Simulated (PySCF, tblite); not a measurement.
# C9H7B: geometry, infrared bands and NMR shifts

Aim: predict the infrared bands and NMR shifts of C9H7B (`BC#C/C=C(/C#C)CC#C`).

Programs: tblite 0.8.0 and PySCF 2.14.0, with density-fitted response routines of our own. Each step states its level of theory. These are calculated values for one molecule in the gas phase, unless marked as measured. Atoms count from 0, in the outputs and in this text.

## Step 1: The molecule as given

17 atoms, charge 0, multiplicity 1; geometry from: force field or distance geometry start.

Bonds of the start (Å): B0–C1 1.54, C1–C2 1.19, C2–C3 1.45, C3–C4 1.35, C4–C5 1.44, C5–C6 1.21, C4–C7 1.50, C7–C8 1.47, C8–C9 1.20, B0–H10 1.17, B0–H11 1.18, C3–H12 1.08, C6–H13 1.05, C7–H14 1.12, C7–H15 1.11, C9–H16 1.06.

## Step 2: Optimising the geometry with GFN2-xTB

Job settings and geometry (Å):

```
{"job": {"kind": "relax", "xc": "GFN2-xTB", "basis": "xTB"}, "charge": 0, "multiplicity": 1}
B      3.151900    -2.137000    -0.511900
C      2.239000    -0.940200    -0.165500
C      1.542400    -0.015500     0.125600
C      0.678100     1.109200     0.443800
C     -0.649000     0.971600     0.624500
C     -1.423900     2.139900     0.966800
C     -2.063600     3.118500     1.260000
C     -1.357400    -0.344200     0.486500
C     -1.402800    -0.775600    -0.921400
C     -1.446100    -1.122400    -2.071600
H      4.253300    -2.171400    -0.119300
H      2.692300    -3.058300    -1.098000
H      1.142600     2.073100     0.580400
H     -2.626700     3.970300     1.519300
H     -2.411300    -0.256800     0.854400
H     -0.855700    -1.125000     1.101900
H     -1.470000    -1.424000    -3.085300
```

Launch:

```bash
OMP_NUM_THREADS=1 python probes_run.py task.json out
```

One launch serves the whole session: the jobs run in the order shown.

The program printed:

```text
step      E/eV     max force
  0    -648.54212    3.815
  1    -648.41416    6.472
  2    -648.66488    0.750
  3    -648.68050    0.663
  4    -648.68893    1.380
  5    -648.70845    0.550
  6    -648.71365    0.186
  7    -648.71633    0.256
  8    -648.71813    0.551
  9    -648.72119    0.196
 10    -648.72263    0.126
 11    -648.72329    0.080
 12    -648.72393    0.074
 13    -648.72442    0.052
 14    -648.72470    0.046
 15    -648.72482    0.023
 16    -648.72491    0.025
 17    -648.72503    0.035
 18    -648.72517    0.042
 19    -648.72531    0.032
 20    -648.72544    0.027
 21    -648.72558    0.029
 22    -648.72575    0.040
 23    -648.72592    0.035
 24    -648.72606    0.033
 25    -648.72616    0.026
 26    -648.72625    0.022
 27    -648.72636    0.027
 28    -648.72646    0.023
 29    -648.72655    0.027
 30    -648.72665    0.029
 31    -648.72677    0.028
 32    -648.72688    0.026
 33    -648.72697    0.020
 34    -648.72703    0.017
 35    -648.72709    0.022
 36    -648.72715    0.021
 37    -648.72720    0.016
 38    -648.72724    0.017
 39    -648.72727    0.020
 40    -648.72731    0.019
 41    -648.72737    0.022
 42    -648.72744    0.021
 43    -648.72750    0.022
 44    -648.72756    0.024
 45    -648.72761    0.020
 46    -648.72767    0.019
 47    -648.72773    0.021
 48    -648.72777    0.015
 49    -648.72780    0.013
 50    -648.72783    0.012
 51    -648.72785    0.012
 52    -648.72788    0.015
 53    -648.72793    0.018
 54    -648.72799    0.021
 55    -648.72805    0.020
 56    -648.72811    0.024
 57    -648.72818    0.026
 58    -648.72829    0.033
 59    -648.72848    0.043
 60    -648.72872    0.037
 61    -648.72892    0.035
 62    -648.72907    0.037
 63    -648.72920    0.030
 64    -648.72933    0.032
 65    -648.72943    0.022
 66    -648.72950    0.016
 67    -648.72953    0.015
 68    -648.72956    0.016
 69    -648.72960    0.014
 70    -648.72964    0.015
 71    -648.72969    0.014
 72    -648.72974    0.015
 73    -648.72978    0.016
 74    -648.72982    0.016
 75    -648.72989    0.018
 76    -648.72999    0.022
 77    -648.73007    0.024
 78    -648.73014    0.024
 79    -648.73022    0.025
 80    -648.73036    0.029
 81    -648.73059    0.030
 82    -648.73086    0.032
 83    -648.73107    0.038
 84    -648.73114    0.079
 85    -648.73147    0.049
 86    -648.73175    0.036
 87    -648.73226    0.041
 88    -648.73252    0.035
 89    -648.73280    0.031
 90    -648.73307    0.032
 91    -648.73348    0.037
 92    -648.73382    0.084
 93    -648.73271    0.201
 94    -648.73411    0.040
 95    -648.73425    0.045
 96    -648.73458    0.048
 97    -648.73480    0.043
 98    -648.73519    0.051
 99    -648.73596    0.061
100    -648.73619    0.105
101    -648.73679    0.050
102    -648.73713    0.049
103    -648.73815    0.140
104    -648.73927    0.070
105    -648.74046    0.094
106    -648.74182    0.247
107    -648.74316    0.175
108    -648.74431    0.118
109    -648.74624    0.100
110    -648.74708    0.103
111    -648.74793    0.145
112    -648.74858    0.123
113    -648.74945    0.137
114    -648.75048    0.178
115    -648.75163    0.175
116    -648.75290    0.078
117    -648.75403    0.084
118    -648.75499    0.110
119    -648.75580    0.087
120    -648.75640    0.057
121    -648.75679    0.084
122    -648.75711    0.060
123    -648.75732    0.028
124    -648.75740    0.029
125    -648.75744    0.021
126    -648.75751    0.021
127    -648.75755    0.023
128    -648.75760    0.021
129    -648.75766    0.020
130    -648.75771    0.017
131    -648.75774    0.014
132    -648.75777    0.016
133    -648.75780    0.016
134    -648.75784    0.019
135    -648.75789    0.019
136    -648.75794    0.020
137    -648.75798    0.018
138    -648.75801    0.017
139    -648.75804    0.016
140    -648.75806    0.013
141    -648.75809    0.010
142    -648.75812    0.009
```

Hardware: 1 thread of Arm Neoverse V2, shared host.

Along the way: (not every step is listed) (the energy doesn't fall at every step)

| step | energy from step 0 (eV) | largest force (eV/Å) |
| --- | --- | --- |
| 0 | 0.0000 | 3.8148 |
| 1 | 0.1280 | 6.4725 |
| 2 | -0.1228 | 0.7496 |
| 3 | -0.1384 | 0.6625 |
| 4 | -0.1468 | 1.3796 |
| 5 | -0.1663 | 0.5496 |
| 6 | -0.1715 | 0.1862 |
| 7 | -0.1742 | 0.2564 |
| 8 | -0.1760 | 0.5514 |
| 20 | -0.1833 | 0.0272 |
| 32 | -0.1848 | 0.0261 |
| 44 | -0.1854 | 0.0239 |
| 56 | -0.1860 | 0.0242 |
| 68 | -0.1874 | 0.0164 |
| 80 | -0.1882 | 0.0289 |
| 92 | -0.1917 | 0.0839 |
| 104 | -0.1972 | 0.0701 |
| 116 | -0.2108 | 0.0779 |
| 128 | -0.2155 | 0.0208 |
| 137 | -0.2159 | 0.0181 |
| 138 | -0.2159 | 0.0170 |
| 139 | -0.2159 | 0.0155 |
| 140 | -0.2159 | 0.0128 |
| 141 | -0.2160 | 0.0105 |
| 142 | -0.2160 | 0.0088 |

Close pairs (by a distance rule), those that changed most:

| bond | before (Å) | after (Å) | change (Å) |
| --- | --- | --- | --- |
| B0–C1 | 1.545 | 1.488 | -0.056 |
| C2–C3 | 1.454 | 1.398 | -0.055 |
| C4–C5 | 1.443 | 1.408 | -0.035 |
| C7–H14 | 1.120 | 1.095 | -0.025 |
| C1–C2 | 1.194 | 1.218 | +0.024 |
| C7–C8 | 1.473 | 1.452 | -0.022 |
| C7–H15 | 1.114 | 1.094 | -0.020 |
| B0–H11 | 1.185 | 1.172 | -0.013 |

The final coordinates are the input of the step that follows.

## Step 3: Harmonic vibrations with GFN2-xTB

Job settings and geometry (Å):

```
{"job": {"kind": "ir", "xc": "GFN2-xTB", "basis": "xTB"}, "charge": 0, "multiplicity": 1}
B      3.367987    -2.148524    -0.151538
C      2.443610    -1.009586     0.099692
C      1.678388    -0.082765     0.296172
C      0.804871     0.985499     0.521446
C     -0.537266     0.849488     0.563010
C     -1.370705     1.965209     0.773482
C     -2.102778     2.898823     0.967341
C     -1.228839    -0.473436     0.344003
C     -1.755413    -0.526385    -1.007594
C     -2.167735    -0.523789    -2.130506
H      4.388395    -1.957462    -0.692782
H      3.063974    -3.226366     0.192730
H      1.254161     1.962184     0.658377
H     -2.734268     3.720358     1.130151
H     -2.055839    -0.584535     1.052590
H     -0.514497    -1.290042     0.483721
H     -2.541047    -0.546641    -3.110206
```

The program printed:

```text
mode    cm-1     km/mol
  1      21.0      0.08
  2      70.7      0.23
  3      75.3      2.42
  4      85.9      9.70
  5     108.6      2.36
  6     151.3      0.03
  7     201.2      0.30
  8     221.2      0.72
  9     278.6      0.86
 10     284.6      0.68
 11     320.6      0.34
 12     368.7      3.08
 13     448.5      1.11
 14     458.2      0.98
 15     485.2      1.16
 16     561.2      7.63
 17     638.6     18.05
 18     648.1     14.99
 19     659.6     12.42
 20     678.0     20.27
 21     790.6    168.24
 22     808.8      6.40
 23     819.3     10.32
 24     833.3     14.85
 25     850.2      5.61
 26     940.5      5.01
 27    1002.4      3.97
 28    1122.1      0.60
 29    1131.2     31.35
 30    1193.4     24.59
 31    1265.9     40.03
 32    1267.3      2.02
 33    1301.0     35.57
 34    1420.3      3.75
 35    1598.9     32.25
 36    2222.8    121.55
 37    2249.7     50.32
 38    2294.7     18.41
 39    2616.7    233.32
 40    2647.4    136.26
 41    2947.2     20.05
 42    2961.5     13.40
 43    3037.2     28.21
 44    3396.6      6.31
 45    3400.2      4.47
```

Hardware: 1 thread of Arm Neoverse V2, shared host.

The strongest bands and the atoms that carry them (share of the mass-weighted mode):

| cm⁻¹ | km/mol | atoms |
| --- | --- | --- |
| 791 | 168.2 | H11 33 %, H10 33 %, B0 26 % |
| 1266 | 40.0 | C4 31 %, B0 14 %, H12 11 % |
| 1301 | 35.6 | H12 22 %, C4 22 %, C3 18 % |
| 1599 | 32.2 | C4 49 %, C3 46 % |
| 2223 | 121.5 | C2 29 %, C1 27 %, C5 25 %, C6 14 % |
| 2250 | 50.3 | C5 34 %, C2 22 %, C1 20 %, C6 18 % |
| 2617 | 233.3 | H11 60 %, H10 35 % |
| 2647 | 136.3 | H10 57 %, H11 32 %, B0 11 % |

## Step 4: Shielding tensors: PBE0/pcSseg-1

The job, as its differences from that of step 3:

```diff
@@ -1,2 +1,2 @@
-{"job": {"kind": "ir", "xc": "GFN2-xTB", "basis": "xTB"}, "charge": 0, "multiplicity": 1}
+{"job": {"kind": "nmr", "xc": "PBE0", "basis": "pcSseg-1"}, "charge": 0, "multiplicity": 1}
 B      3.367987    -2.148524    -0.151538
```

Method: GIAO PBE0/pcSseg-1 NMR shielding, non-relativistic, gas phase.

The program printed:

```text
coarse grid: 15200 points
cycle   1  E = -371.1441562987  dE =  1.542e+00  |g| = 4.993e-01  |ddm| = 4.422e+00
cycle   2  E = -371.1032451533  dE =  4.091e-02  |g| = 6.310e-01  |ddm| = 1.331e+00
cycle   3  E = -371.1907327056  dE = -8.749e-02  |g| = 2.727e-01  |ddm| = 7.877e-01
cycle   4  E = -371.2105318372  dE = -1.980e-02  |g| = 5.313e-02  |ddm| = 2.583e-01
cycle   5  E = -371.2110840147  dE = -5.522e-04  |g| = 2.732e-02  |ddm| = 6.390e-02
cycle   6  E = -371.2112604779  dE = -1.765e-04  |g| = 8.390e-03  |ddm| = 3.018e-02
cycle   7  E = -371.2112789271  dE = -1.845e-05  |g| = 2.571e-03  |ddm| = 8.664e-03
cycle   8  E = -371.2112804052  dE = -1.478e-06  |g| = 9.325e-04  |ddm| = 3.310e-03
final grid: 149688 points
cycle   9  E = -371.2737656726  dE = -4.737e-05  |g| = 6.218e-03  |ddm| = 8.853e-02
cycle  10  E = -371.2737615696  dE =  4.103e-06  |g| = 7.517e-03  |ddm| = 1.796e-02
cycle  11  E = -371.2737743004  dE = -1.273e-05  |g| = 3.237e-03  |ddm| = 9.825e-03
cycle  12  E = -371.2737768801  dE = -2.580e-06  |g| = 3.867e-04  |ddm| = 2.602e-03
cycle  13  E = -371.2737769031  dE = -2.305e-08  |g| = 2.320e-04  |ddm| = 4.577e-04
cycle  14  E = -371.2737769158  dE = -1.266e-08  |g| = 7.969e-05  |ddm| = 2.482e-04
cycle  15  E = -371.2737769175  dE = -1.677e-09  |g| = 2.677e-05  |ddm| = 9.195e-05
cycle  16  E = -371.2737769176  dE = -1.763e-10  |g| = 6.937e-06  |ddm| = 2.903e-05
converged SCF energy = -371.2737769176

GIAO shielding tensors (ppm)
atom      isotropic    diamagn.    paramagn.     s11        s22        s33       span
  0 B       36.596     196.704    -160.108    -30.305      0.236    139.858    170.163
  1 C       60.408     256.275    -195.866    -14.713     -4.696    200.634    215.348
  2 C       38.695     255.711    -217.015    -20.080      7.488    128.678    148.758
  3 C       61.025     258.191    -197.166    -43.671     78.286    148.461    192.131
  4 C       40.288     261.022    -220.735    -76.279     43.950    153.193    229.472
  5 C       97.872     247.321    -149.449     -4.372      1.484    296.503    300.875
  6 C       86.549     259.369    -172.820     36.939     40.891    181.816    144.877
  7 C      158.761     241.666     -82.905    143.008    161.719    171.555     28.547
  8 C      102.351     265.440    -163.089      5.035      8.185    293.834    288.799
  9 C      109.927     256.892    -146.965     35.888     40.198    253.695    217.807
 10 H       24.898      29.351      -4.453     20.715     26.740     27.238      6.522
 11 H       24.893      30.410      -5.517     20.210     26.886     27.584      7.374
 12 H       25.020      29.377      -4.356     21.801     24.349     28.911      7.109
 13 H       28.246      33.945      -5.699     24.680     25.048     35.010     10.329
 14 H       28.633      25.732       2.900     25.080     26.855     33.963      8.883
 15 H       27.615      28.355      -0.740     23.759     26.409     32.677      8.918
 16 H       30.247      34.196      -3.948     24.969     25.151     40.621     15.652
```

Wall time 37 s (1 thread of Arm Neoverse V2, shared host); peak memory 0.91 GiB.

The references, computed at this level on geometries of the same kind, shield at (ppm): 1H TMS 31.72, 13C TMS 186.9, 11B BF3·OEt2 100.1. Their shielding less the atom's gives the shift. The references are single molecules in the gas phase. Atoms listed in one row are averaged.

| atoms | environment | σ (ppm) | δ (ppm) | δ scaled to CDCl3 |
| --- | --- | --- | --- | --- |
| C2 | alkyne carbon | 38.7 | 148.2 | 142.8 |
| C4 | fully substituted alkene carbon | 40.3 | 146.6 | 141.2 |
| C1 | alkyne carbon | 60.4 | 126.5 | 121.6 |
| C3 | alkene CH | 61.0 | 125.9 | 121.0 |
| C6 | terminal alkyne carbon | 86.5 | 100.4 | 96.1 |
| C5 | alkyne carbon | 97.9 | 89.1 | 85.0 |
| C8 | alkyne carbon | 102.4 | 84.6 | 80.6 |
| C9 | terminal alkyne carbon | 109.9 | 77.0 | 73.2 |
| C7 | allylic sp3 CH2 | 158.8 | 28.2 | 25.6 |
| H10, H11 | hydrogen on a boron bonded to C | 24.90 | 6.82 | – |
| H12 | hydrogen on an alkene CH | 25.02 | 6.70 | 6.42 |
| H14, H15 | hydrogen on an allylic sp3 CH2 | 28.12 | 3.59 | 3.49 |
| H13 | hydrogen on a terminal alkyne carbon | 28.25 | 3.47 | 3.38 |
| H16 | hydrogen on a terminal alkyne carbon | 30.25 | 1.47 | 1.49 |
| B0 | boron bonded to C, 2 H | 36.6 | 63.5 | – |

The scaled column applies a straight-line fit of computed shieldings to shifts measured in CDCl3 (root-mean-square error 0.16 ppm for H, 1.9 ppm for C).

The run also stored atomic charges by several schemes (e):

| atoms | Mulliken | IAO | Hirshfeld | ESP fit |
| --- | --- | --- | --- | --- |
| B0 | 0.13 | 0.00 | 0.14 | 0.38 |
| C1 | -0.23 | -0.14 | -0.11 | -0.29 |
| C2 | 0.12 | 0.00 | -0.01 | 0.10 |
| C3 | -0.08 | -0.16 | -0.03 | -0.33 |
| C4 | -0.37 | 0.05 | 0.05 | 0.35 |
| C5 | 0.49 | -0.03 | -0.04 | -0.12 |
| C6 | -0.38 | -0.20 | -0.08 | -0.31 |
| C7 | -0.04 | -0.27 | -0.05 | -0.41 |
| C8 | 0.17 | -0.02 | -0.04 | 0.22 |
| C9 | -0.35 | -0.24 | -0.12 | -0.55 |

Mayer bond orders: B0–C1 1.22, C1–C2 2.18, C2–C3 1.20, C3–C4 1.72, C4–C5 1.03, C5–C6 2.29, C4–C7 1.10, C7–C8 1.03, C8–C9 2.58.

## Step 5: What came out

| quantity | value |
| --- | --- |
| strongest single infrared mode (GFN2-xTB) | 2617 cm⁻¹, 233 km/mol |
| zero-point energy (GFN2-xTB) | 72.7 kcal/mol |
| 13C shifts against TMS (PBE0/pcSseg-1) | 148.2, 146.6, 126.5, 125.9, 100.4, 89.1, 84.6, 77.0, 28.2 ppm |
| 1H shifts against TMS (PBE0/pcSseg-1, means over atoms taken as alike) | 6.82, 6.70, 3.59, 3.47, 1.47 ppm |
| 11B shifts against BF3·OEt2 (PBE0/pcSseg-1) | 63.5 ppm |

**Reading.** Relaxing lowered the energy by 0.216 eV in 142 steps; the close pair that moved most is B0–C1, from 1.545 to 1.488 Å. No mode is imaginary among the 45: a minimum at this level. The strongest single mode, at 2617 cm⁻¹, moves mainly H11 and H10. Unscaled tight-binding wavenumbers are off by several per cent, some by more. Its intensities can rank the bands wrongly.
